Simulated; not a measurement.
# Hf2Si3: one candidate structure, part 2 of 3

Where does Hf2Si3 go from the start given, Mg3P2 type (Pn-3m, No. 224)?

DFT PBE, scalar-relativistic, plane waves, PAW. The steps go on from the part before.

## Step 3: Rough relaxation on the coarse mesh

input.yaml

```yaml
crystal:
  lattice:
    - [5.7718140308, 0.0, 0.0]
    - [0.0, 5.7718140308, 0.0]
    - [0.0, 0.0, 5.7718140308]
  atoms:
    - { symbol: Hf, position: [0.25, 0.25, 0.25] }
    - { symbol: Hf, position: [0.25, 0.75, 0.75] }
    - { symbol: Hf, position: [0.75, 0.75, 0.25] }
    - { symbol: Hf, position: [0.75, 0.25, 0.75] }
    - { symbol: Si, position: [0.0, 0.5, 0.5] }
    - { symbol: Si, position: [0.0, 0.5, 0.0] }
    - { symbol: Si, position: [0.5, 0.0, 0.5] }
    - { symbol: Si, position: [0.0, 0.0, 0.5] }
    - { symbol: Si, position: [0.5, 0.0, 0.0] }
    - { symbol: Si, position: [0.5, 0.5, 0.0] }
basis:
  ecutwfc: 420
kpoints:
  mp_grid: { grid: [4, 4, 4] }
hamiltonian:
  xc: pbe
scf:
  occupations: { method: gaussian, width: 0.1 }
  lower_state_search: "off"
output:
  forces: true
  stress: true
  eigenvalues: true
relax:
  adjacent_minimum: "off"
  f_tol: 0.04
  max_steps: 70
  cell: { stress_tol: 0.4 }
```

Started as:

```console
dft run input.yaml --threads 1 --pin off --max-ram 2560MiB --backend cpu --events-out ev --progress --plain --runs-dir out
```

Output:

```text
Warning: RAYON_NUM_THREADS=1 ignored (pool sized by the plan → 1); use --threads N
Engine: dft, x86_64-unknown-linux-gnu
Pseudopotentials: kind: paw
Pseudopotential: Hf, paw, valence charge 26, recommended cutoff 420 eV (normal), Hf.paw
Pseudopotential: Si, paw, valence charge 4, recommended cutoff 420 eV (normal), Si.paw
Functional definition: PBE
  parameter kappa = 0.804
  parameter beta = 0.06672455060314922
  exchange = pbe_x(kappa = kappa, mu = beta*pi^2/3)
  correlation = pbe_c(beta = beta)
Crystal: 10 atoms, lattice volume = 192.281 Å³
Basis set: ecut = 420 eV, 3791 PW (Γ), exchange–correlation on 80×80×80 points (8 copies of the dense FFT grid, shifted against one another)
Bands: 77, of which v1, the nominal top of the filled ones, is band 64 counted from 1 (63 counted from 0)
Symmetry: 48 space group operations
Space group: Pn-3m (ITA 224), of the structure as read, at distance tolerance 5.8e-5 Å
k-points: 10 of 64
Non-local potential: Hf, projectors of the file, l = 0: 3, l = 1: 2, l = 2: 2, l = 3: 3
Non-local potential: Si, projectors of the file, l = 0: 2, l = 1: 2, l = 2: 2
PAW form: soft (Blöchl's): semilocal exchange-correlation on the pseudo side does not see the compensation charge
PAW one-centre angular grid: Hf, 590 points (default); XC on 64 Gauss nodes
PAW one-centre angular grid: Si, 110 points (default); XC on 64 Gauss nodes
Initial density: superposition of atomic densities (neutral atoms: chi_scale 0, normalization atom), corrected by the library's trained network
Initial wavefunctions: pseudopotential atomic-orbital guess
Functional: x = pbe(κ = 0.804, μ = 0.2195149727645171), c = pbe(β = 0.06672455060314922)
SCF iter   1: F=—  HF=-66694.868142 eV  |F-HF|=—  |Δ(HF+E_count)|=         —  Δρ=4.16e-3  dr2=5.07e-2  ethr=1.77e-3  ⟨swp⟩=5.9  Hψ=2689  notcnv=0
preconditioner: auto → Resta (q_TF=auto, 2.549 Å⁻¹)  ε∞=7.3  [insulator: Δε(μ)=0.126 eV  Ē_g=10.447 eV  σ=0.100 eV  W_gap=0.62  n_scr=56 (ndim 8)  ℏωp=26.2 eV  f_vac=0.006  D(μ)=5.58/eV (n_scr^D=32)  ε∞_Penn≈7.3]
SCF iter   2: F=—  HF=-66694.856504 eV  |F-HF|=—  |Δ(HF+E_count)|=   1.16e-2  Δρ=2.04e-3  dr2=9.04e-3  ethr=3.96e-5  ⟨swp⟩=2.0  Hψ=1075  notcnv=0
SCF iter   3: F=—  HF=-66694.854698 eV  |F-HF|=—  |Δ(HF+E_count)|=   1.81e-3  Δρ=6.36e-4  dr2=9.41e-4  ethr=7.06e-6  ⟨swp⟩=2.0  Hψ=1196  notcnv=0
SCF iter   4: F=—  HF=-66694.854263 eV  |F-HF|=—  |Δ(HF+E_count)|=   4.35e-4  Δρ=4.05e-4  dr2=3.29e-4  ethr=7.35e-7  ⟨swp⟩=2.0  Hψ=1356  notcnv=0
SCF iter   5: F=—  HF=-66694.854396 eV  |F-HF|=—  |Δ(HF+E_count)|=   1.32e-4  Δρ=7.39e-5  dr2=1.22e-5  ethr=2.57e-7  ⟨swp⟩=2.0  Hψ=882  notcnv=0
SCF iter   6: F=—  HF=-66694.854573 eV  |F-HF|=—  |Δ(HF+E_count)|=   1.78e-4  Δρ=3.25e-5  dr2=2.38e-6  ethr=9.50e-9  ⟨swp⟩=2.0  Hψ=1197  notcnv=0
SCF iter   7: F=-66694.854574 eV  HF=-66694.854574 eV  |F-HF|=9.69e-9  |Δ(HF+E_count)|=   6.84e-7  Δρ=6.56e-6  dr2=8.90e-8  ethr=7.81e-11  ⟨swp⟩=8.4  Hψ=3886  notcnv=0
SCF 1 converged in 7 iterations: F = -66694.854574 eV  dr2 = 8.90e-8
relax step   1: F+E_penalty+E_count = -66694.85457408 eV  Δ(F+E_penalty+E_count) = +0.000e0 eV  max|allowed force component| = 1.920e-17 eV/Å  Δτ_max = 0.0000 Å  P = +20.287 GPa  Ω = 192.281 Å³  (7 SCF iters, dr2 threshold 1.00e-7 eV, accepted)
Crystal: 10 atoms, lattice volume = 222.514 Å³
Basis set: ecut = 420 eV, 4385 PW (Γ), exchange–correlation on 80×80×80 points (8 copies of the dense FFT grid, shifted against one another)
Initial density: handed on by an earlier stage of this run
Initial wavefunctions: those handed on with the density
iter 1 solved again at ethr=1.31e-4 eV; its pass at ethr=3.10e-3 eV (dr2=1.68e-1 eV) is discarded
SCF iter   1: F=—  HF=-66696.985430 eV  |F-HF|=—  |Δ(HF+E_count)|=         —  Δρ=7.01e-3  dr2=1.67e-1  ethr=1.31e-4  ⟨swp⟩=1.0  Hψ=4141  notcnv=0
preconditioner: auto → LDOS  [metal: Δε(μ)=0.046 eV  Ē_g=10.399 eV  σ=0.100 eV  W_gap=0.25  n_scr=56 (ndim 8)  ℏωp=24.4 eV  f_vac=0.023  D(μ)=8.26/eV (n_scr^D=80)  β→1.0]
SCF iter   2: F=—  HF=-66696.942462 eV  |F-HF|=—  |Δ(HF+E_count)|=   4.30e-2  Δρ=2.86e-3  dr2=2.14e-2  ethr=1.31e-4  ⟨swp⟩=2.0  Hψ=1409  notcnv=0
SCF iter   3: F=—  HF=-66696.948613 eV  |F-HF|=—  |Δ(HF+E_count)|=   6.15e-3  Δρ=2.33e-3  dr2=7.48e-3  ethr=1.67e-5  ⟨swp⟩=3.4  Hψ=1724  notcnv=0
SCF iter   4: F=—  HF=-66696.936977 eV  |F-HF|=—  |Δ(HF+E_count)|=   1.16e-2  Δρ=5.06e-4  dr2=6.76e-4  ethr=5.85e-6  ⟨swp⟩=3.0  Hψ=1689  notcnv=0
SCF iter   5: F=—  HF=-66696.937229 eV  |F-HF|=—  |Δ(HF+E_count)|=   2.53e-4  Δρ=1.12e-4  dr2=3.27e-5  ethr=5.28e-7  ⟨swp⟩=2.0  Hψ=1412  notcnv=0
SCF iter   6: F=-66696.937244 eV  HF=-66696.937244 eV  |F-HF|=1.52e-7  |Δ(HF+E_count)|=   1.44e-5  Δρ=1.86e-5  dr2=9.83e-7  ethr=7.81e-10  ⟨swp⟩=7.3  Hψ=4824  notcnv=0
SCF 2 converged in 6 iterations: F = -66696.937244 eV  dr2 = 9.83e-7
relax step   2: F+E_penalty+E_count = -66696.93724364 eV  Δ(F+E_penalty+E_count) = -2.083e0 eV  max|allowed force component| = 3.065e-17 eV/Å  Δτ_max = 0.0000 Å  P = +3.554 GPa  Ω = 222.514 Å³  energy of the carried Pulay correction = -7.058e-3 eV  (6 SCF iters, dr2 threshold 1.00e-6 eV, accepted)
Crystal: 10 atoms, lattice volume = 230.191 Å³
Basis set: ecut = 420 eV, 4457 PW (Γ), exchange–correlation on 80×80×80 points (8 copies of the dense FFT grid, shifted against one another)
iter 1 solved again at ethr=5.42e-6 eV; its pass at ethr=3.10e-3 eV (dr2=6.94e-3 eV) is discarded
SCF iter   1: F=—  HF=-66697.036957 eV  |F-HF|=—  |Δ(HF+E_count)|=         —  Δρ=1.40e-3  dr2=6.93e-3  ethr=5.42e-6  ⟨swp⟩=2.4  Hψ=3915  notcnv=0
preconditioner: auto → LDOS  [metal: Δε(μ)=0.059 eV  Ē_g=10.346 eV  σ=0.100 eV  W_gap=0.32  n_scr=56 (ndim 8)  ℏωp=24.0 eV  f_vac=0.014  D(μ)=8.86/eV (n_scr^D=80)  β→1.0]
SCF iter   2: F=—  HF=-66697.035114 eV  |F-HF|=—  |Δ(HF+E_count)|=   1.84e-3  Δρ=5.15e-4  dr2=8.23e-4  ethr=5.41e-6  ⟨swp⟩=2.0  Hψ=1408  notcnv=0
SCF iter   3: F=—  HF=-66697.035647 eV  |F-HF|=—  |Δ(HF+E_count)|=   5.33e-4  Δρ=4.28e-4  dr2=2.55e-4  ethr=6.43e-7  ⟨swp⟩=3.7  Hψ=1775  notcnv=0
SCF iter   4: F=—  HF=-66697.035288 eV  |F-HF|=—  |Δ(HF+E_count)|=   3.59e-4  Δρ=7.95e-5  dr2=2.74e-5  ethr=1.99e-7  ⟨swp⟩=3.0  Hψ=1689  notcnv=0
SCF iter   5: F=—  HF=-66697.035267 eV  |F-HF|=—  |Δ(HF+E_count)|=   2.12e-5  Δρ=1.93e-5  dr2=1.50e-6  ethr=2.14e-8  ⟨swp⟩=2.0  Hψ=1410  notcnv=0
SCF iter   6: F=-66697.035267 eV  HF=-66697.035267 eV  |F-HF|=1.30e-8  |Δ(HF+E_count)|=   4.34e-7  Δρ=3.84e-6  dr2=3.86e-8  ethr=7.81e-10  ⟨swp⟩=7.5  Hψ=3777  notcnv=0
SCF 3 converged in 6 iterations: F = -66697.035267 eV  dr2 = 3.86e-8
relax step   3: F+E_penalty+E_count = -66697.03526657 eV  Δ(F+E_penalty+E_count) = -9.802e-2 eV  max|allowed force component| = 1.608e-17 eV/Å  Δτ_max = 0.0000 Å  P = +0.676 GPa  Ω = 230.191 Å³  energy of the carried Pulay correction = -8.691e-3 eV  (6 SCF iters, dr2 threshold 1.00e-6 eV, accepted)
Crystal: 10 atoms, lattice volume = 232.070 Å³
Basis set: ecut = 420 eV, 4553 PW (Γ), exchange–correlation on 80×80×80 points (8 copies of the dense FFT grid, shifted against one another)
iter 1 solved again at ethr=4.49e-7 eV; its pass at ethr=3.10e-3 eV (dr2=5.74e-4 eV) is discarded
SCF iter   1: F=—  HF=-66697.038791 eV  |F-HF|=—  |Δ(HF+E_count)|=         —  Δρ=3.23e-4  dr2=3.73e-4  ethr=4.49e-7  ⟨swp⟩=3.6  Hψ=3783  notcnv=0
preconditioner: auto → LDOS  [metal: Δε(μ)=0.056 eV  Ē_g=10.339 eV  σ=0.100 eV  W_gap=0.30  n_scr=56 (ndim 8)  ℏωp=23.9 eV  f_vac=0.013  D(μ)=8.97/eV (n_scr^D=80)  β→1.0]
SCF iter   2: F=—  HF=-66697.039011 eV  |F-HF|=—  |Δ(HF+E_count)|=   2.20e-4  Δρ=1.05e-4  dr2=3.60e-5  ethr=2.91e-7  ⟨swp⟩=2.0  Hψ=1409  notcnv=0
SCF iter   3: F=—  HF=-66697.039015 eV  |F-HF|=—  |Δ(HF+E_count)|=   4.03e-6  Δρ=6.80e-5  dr2=6.41e-6  ethr=2.81e-8  ⟨swp⟩=2.0  Hψ=1416  notcnv=0
SCF iter   4: F=—  HF=-66697.039008 eV  |F-HF|=—  |Δ(HF+E_count)|=   6.47e-6  Δρ=2.33e-5  dr2=1.59e-6  ethr=5.01e-9  ⟨swp⟩=3.0  Hψ=1689  notcnv=0
SCF iter   5: F=-66697.039007 eV  HF=-66697.039007 eV  |F-HF|=2.10e-7  |Δ(HF+E_count)|=   9.30e-7  Δρ=6.93e-6  dr2=1.56e-7  ethr=7.81e-10  ⟨swp⟩=6.7  Hψ=3436  notcnv=0
SCF 4 converged in 5 iterations: F = -66697.039007 eV  dr2 = 1.56e-7
relax step   4: F+E_penalty+E_count = -66697.03900722 eV  Δ(F+E_penalty+E_count) = -3.741e-3 eV  max|allowed force component| = 2.671e-17 eV/Å  Δτ_max = 0.0000 Å  P = +0.033 GPa  Ω = 232.070 Å³  energy of the carried Pulay correction = -9.082e-3 eV  (5 SCF iters, dr2 threshold 1.00e-6 eV, accepted)
Basis set: ecut = 420 eV, 4553 PW (Γ), exchange–correlation on 90×90×90 points (8 copies of the dense FFT grid, shifted against one another)
Initial wavefunctions: pseudopotential atomic-orbital guess (no wavefunctions were taken with the density)
iter 1 solved again at ethr=6.09e-8 eV; its pass at ethr=3.10e-3 eV (dr2=7.79e-5 eV) is discarded
SCF iter   1: F=—  HF=-66697.054517 eV  |F-HF|=—  |Δ(HF+E_count)|=         —  Δρ=2.32e-4  dr2=1.76e-5  ethr=6.09e-8  ⟨swp⟩=3.9  Hψ=4959  notcnv=0
preconditioner: auto → LDOS  [metal: Δε(μ)=0.054 eV  Ē_g=10.338 eV  σ=0.100 eV  W_gap=0.29  n_scr=56 (ndim 8)  ℏωp=23.9 eV  f_vac=0.014  D(μ)=9.00/eV (n_scr^D=80)  β→1.0]
SCF iter   2: F=—  HF=-66697.054592 eV  |F-HF|=—  |Δ(HF+E_count)|=   7.52e-5  Δρ=2.91e-5  dr2=9.50e-7  ethr=1.38e-8  ⟨swp⟩=2.0  Hψ=1412  notcnv=0
SCF iter   3: F=—  HF=-66697.054500 eV  |F-HF|=—  |Δ(HF+E_count)|=   9.22e-5  Δρ=2.61e-5  dr2=1.55e-6  ethr=7.42e-10  ⟨swp⟩=2.3  Hψ=1488  notcnv=0
SCF iter   4: F=—  HF=-66697.054498 eV  |F-HF|=—  |Δ(HF+E_count)|=   2.14e-6  Δρ=2.85e-6  dr2=2.31e-8  ethr=7.42e-10  ⟨swp⟩=2.0  Hψ=1415  notcnv=0
SCF iter   5: F=-66697.054498 eV  HF=-66697.054498 eV  |F-HF|=1.25e-9  |Δ(HF+E_count)|=   1.22e-9  Δρ=6.91e-7  dr2=1.61e-9  ethr=5.00e-12  ⟨swp⟩=4.8  Hψ=2873  notcnv=0
SCF 5 converged in 5 iterations: F = -66697.054498 eV  dr2 = 1.61e-9
relax step   5: F+E_penalty+E_count = -66697.05449767 eV  Δ(F+E_penalty+E_count) = -1.549e-2 eV  max|allowed force component| = 2.602e-17 eV/Å  Δτ_max = 0.0000 Å  P = +0.100 GPa  Ω = 232.070 Å³  stress off target by 1.00e-1 GPa  SCF on the basis re-selected at this cell (its energy is not comparable with the rows above)  (5 SCF iters)
basis re-selected at this cell: Δ(F+E_penalty+E_count) = -1.549e-2 eV, ΔP = +0.067 GPa vs the last step (what re-selecting the basis moved, of the pressure what is left beyond the Pulay correction that the steps carried, after the strain that the cell walked since its last selection, with what the two solves' SCF thresholds leave and, on support functions, any second-order correction that the steps lacked; it is no measure of the basis error at this ecutwfc). The dense FFT grid was sized anew with the basis: this SCF ran on 45×45×45 points, the steps before it on 40×40×40, so part of this shift can come from that change (see relax.cell in the input reference). This SCF's stress stands 1.00e-1 GPa from its target on what of the cell is left free (relax.cell.stress_tol is 4.00e-1 GPa) and its largest allowed force component is 2.60e-17 eV/Å (relax.f_tol is 4.00e-2 eV/Å): within both
SCF converged after 5 iterations
Free energy (F): -66697.054498 eV
Harris-Foulkes:  -66697.054498 eV  (|F-HF|=1.25e-9)
Internal energy: -66697.009497 eV  (E = F + TS)
E sigma→0 (E₀):  -66697.031997 eV
Entropy (-TS):   -0.045001 eV (-4.500 meV/atom)
Fermi energy:    10.489180 eV
--- Per-component energies (eV) ---
  E_band       = -748.452752
  E_kinetic    = 1926.899972
  E_local      = -28270.042633  (includes V_loc(G=0)·N_el)
  E_nonlocal   = -4820.059182
  E_hartree    = 13036.370012
  E_xc         = -1526.495150
  E_vxc        = -1338.510955  (∫ρ·V_xc dr)
  E_paw        = -30784.217664  (= ΣΔE_a)
  E_vpaw       = 5680.514293  (= ΣTr[D̂ρ^β])
  E_aug_tail   = 0.000036  (compensation charges beyond the density's cutoff)
  E_ewald      = -16259.464887
  E_smearing   = -0.045001  (= −TS)
  E_closure    = 0.000000  (closes the sum)
  Σ components = -66697.054498   (vs F -66697.054498, Δ=0.00e0)
--- Forces (eV/Å), atoms counted from 1 ---
  atom   1  Hf     0.00000000     0.00000000    -0.00000000
  atom   2  Hf     0.00000000    -0.00000000    -0.00000000
  atom   3  Hf     0.00000000     0.00000000     0.00000000
  atom   4  Hf     0.00000000    -0.00000000     0.00000000
  atom   5  Si     0.00000000     0.00000000    -0.00000000
  atom   6  Si     0.00000000    -0.00000000     0.00000000
  atom   7  Si    -0.00000000     0.00000000    -0.00000000
  atom   8  Si     0.00000000    -0.00000000     0.00000000
  atom   9  Si    -0.00000000    -0.00000000     0.00000000
  atom  10  Si    -0.00000000     0.00000000    -0.00000000
  max |Σ_I F_I| component: 5.78e-18 eV/Å
--- Stress (GPa, compression-positive) ---
        0.100254      -0.000000      -0.000000
       -0.000000       0.100254       0.000000
       -0.000000       0.000000       0.100254
  P = ⅓ Tr σ = 0.1003 GPa (1.003 kbar)
--- Band table (eV; the first three rows and the last of 10) ---
  k-point 0: bands = ["-51.9082", "-51.9075", "-51.9075", "-51.9075", "-20.6388", "-20.6210", "-20.6210", "-20.6210", "-20.6039", "-20.6039", "-20.5789", "-20.5789", "-20.5789", "-20.5673", "-20.5673", "-20.5673", "-1.9224", "-1.9200", "-1.9200", "-1.9200", "-1.9117", "-1.9117", "-1.9068", "-1.9068", "-1.9068", "-1.9067", "-1.9067", "-1.9067", "-1.8831", "-1.8831", "-1.8808", "-1.8808", "-1.8808", "-1.8775", "-1.8775", "-1.8775", "-1.8702", "-1.8584", "-1.8584", "-1.8584", "-1.8577", "-1.8537", "-1.8537", "-1.8537", "0.2918", "2.9037", "2.9037", "3.7710", "3.7710", "5.4195", "5.4195", "5.4195", "5.7106", "8.0806", "8.0806", "8.0806", "8.0880", "8.0880", "8.0880", "9.4726", "10.2254", "10.2254", "10.2254", "10.6316", "10.6316", "10.6316", "10.6580", "10.6580", "10.6580", "11.3205", "11.3205", "12.6813", "12.6813", "12.6813", "12.8850", "12.8850", "12.8850"]
  k-point 1: bands = ["-51.9081", "-51.9076", "-51.9075", "-51.9075", "-20.6362", "-20.6236", "-20.6208", "-20.6208", "-20.6002", "-20.5986", "-20.5825", "-20.5777", "-20.5777", "-20.5728", "-20.5687", "-20.5687", "-1.9220", "-1.9203", "-1.9200", "-1.9200", "-1.9110", "-1.9109", "-1.9075", "-1.9075", "-1.9068", "-1.9068", "-1.9067", "-1.9067", "-1.8828", "-1.8822", "-1.8813", "-1.8805", "-1.8805", "-1.8782", "-1.8778", "-1.8778", "-1.8687", "-1.8604", "-1.8584", "-1.8584", "-1.8571", "-1.8543", "-1.8538", "-1.8538", "0.5431", "2.2679", "2.9971", "3.5953", "3.9088", "4.8109", "5.6616", "5.6616", "6.9466", "7.4517", "7.4517", "8.1955", "8.1955", "8.3447", "8.5002", "9.0360", "9.4331", "9.4331", "10.3094", "10.3251", "10.9754", "11.0996", "11.1670", "11.1670", "11.4755", "11.5052", "11.5052", "12.2613", "12.4164", "12.7813", "12.7813", "13.1648", "13.1648"]
  k-point 2: bands = ["-51.9079", "-51.9079", "-51.9075", "-51.9075", "-20.6298", "-20.6298", "-20.6207", "-20.6207", "-20.5914", "-20.5914", "-20.5858", "-20.5858", "-20.5760", "-20.5760", "-20.5706", "-20.5706", "-1.9211", "-1.9211", "-1.9200", "-1.9200", "-1.9094", "-1.9094", "-1.9092", "-1.9092", "-1.9068", "-1.9068", "-1.9066", "-1.9066", "-1.8822", "-1.8822", "-1.8802", "-1.8802", "-1.8800", "-1.8800", "-1.8783", "-1.8783", "-1.8648", "-1.8648", "-1.8585", "-1.8585", "-1.8557", "-1.8557", "-1.8539", "-1.8539", "1.2585", "1.2585", "3.2584", "3.2584", "4.2872", "4.2872", "6.1568", "6.1568", "6.6829", "6.6829", "8.2988", "8.2988", "8.3231", "8.3231", "9.0006", "9.0006", "9.1915", "9.1915", "9.4481", "9.4481", "11.4460", "11.4460", "11.5322", "11.5322", "11.8967", "11.8967", "12.1213", "12.1213", "12.3830", "12.3830", "12.9142", "12.9142", "13.5124"]
  k-point 9: bands = ["-51.9077", "-51.9077", "-51.9077", "-51.9076", "-20.6388", "-20.6240", "-20.6240", "-20.6240", "-20.5966", "-20.5966", "-20.5966", "-20.5701", "-20.5701", "-20.5701", "-20.5691", "-20.5691", "-1.9230", "-1.9201", "-1.9201", "-1.9201", "-1.9109", "-1.9109", "-1.9109", "-1.9062", "-1.9062", "-1.9062", "-1.9059", "-1.9059", "-1.8832", "-1.8832", "-1.8832", "-1.8815", "-1.8815", "-1.8767", "-1.8767", "-1.8767", "-1.8617", "-1.8617", "-1.8617", "-1.8580", "-1.8562", "-1.8562", "-1.8562", "-1.8496", "2.0163", "2.0163", "2.0163", "3.2031", "3.2031", "3.2031", "6.4001", "7.6473", "7.6540", "7.6540", "7.6540", "8.2624", "8.2624", "8.8009", "8.8009", "8.8009", "10.4492", "10.4492", "10.4492", "11.1963", "11.2258", "11.2258", "11.2381", "11.2381", "11.2381", "11.2684", "11.2684", "11.2684", "11.7368", "11.7368", "11.9201", "11.9201", "11.9201"]
--- Relaxed structure (4 steps of the walk, 4 accepted, 1 SCFs on fresh bases) ---
  F+E_penalty+E_count = -66697.05449767 eV   max|allowed force component| = 2.602e-17 eV/Å   (the final SCF, on the basis selected at the relaxed cell)
  cell:  # Å, volume = 232.0701 Å³
    - [6.145252136366914, 6.5802606433230555e-34, -7.703719777548943e-34]
    - [1.1716073828355686e-33, 6.145252136366914, -5.135813185032629e-34]
    - [2.5679065925163143e-34, -5.135813185032629e-34, 6.145252136366914]
  atoms:
    - { symbol: Hf, position: [0.25, 0.25, 0.25] }
    - { symbol: Hf, position: [0.25, 0.7499999999999999, 0.7499999999999999] }
    - { symbol: Hf, position: [0.7499999999999999, 0.7499999999999999, 0.25] }
    - { symbol: Hf, position: [0.7499999999999999, 0.25, 0.7499999999999999] }
    - { symbol: Si, position: [4.646380053430585e-35, 0.5, 0.5] }
    - { symbol: Si, position: [2.0774171676996493e-34, 0.5, 1.6565983548187328e-33] }
    - { symbol: Si, position: [0.5, -2.110983242635481e-34, 0.5] }
    - { symbol: Si, position: [9.651556764192415e-35, -5.538171548429114e-35, 0.5] }
    - { symbol: Si, position: [0.5, 1.13539739925333e-35, -1.5425437594765385e-33] }
    - { symbol: Si, position: [0.5, 0.5, 6.082918992869495e-34] }
```

Run time: 61 s. Hardware: 1 thread of Intel Xeon Platinum 8488C (Sapphire Rapids), shared host; peak memory 0.6 GiB.

Relaxation path:

| step | E - E(step 1) (eV/cell) | largest force component (eV/Å) | pressure (GPa) | volume (Å³) |
| --- | --- | --- | --- | --- |
| 1 | 0.0000 | 0.0000 | 20.29 | 192.28 |
| 2 | -2.0827 | 0.0000 | 3.55 | 222.51 |
| 3 | -2.1807 | 0.0000 | 0.68 | 230.19 |
| 4 | -2.1844 | 0.0000 | 0.03 | 232.07 |
| 5 | -2.1999 | 0.0000 | 0.10 | 232.07 |

Step 1 is the start. Step 5 repeats the geometry before it on a plane-wave basis chosen anew for that cell, so its energy need not be comparable with the rows above.

|  | before | after | change |
| --- | --- | --- | --- |
| a (Å) | 5.772 | 6.145 | +6.5 % |
| b (Å) | 5.772 | 6.145 | +6.5 % |
| c (Å) | 5.772 | 6.145 | +6.5 % |
| volume (Å³/atom) | 19.23 | 23.21 | +20.7 % |
| shortest distance (Å) | 2.499 | 2.661 | +6.5 % |
| space group (0.01 Å) | Pn-3m | Pn-3m | same |

The run keeps the 48 symmetry operations of the start, so it could not have lowered the symmetry.

(Continued in part 3 of 3.)
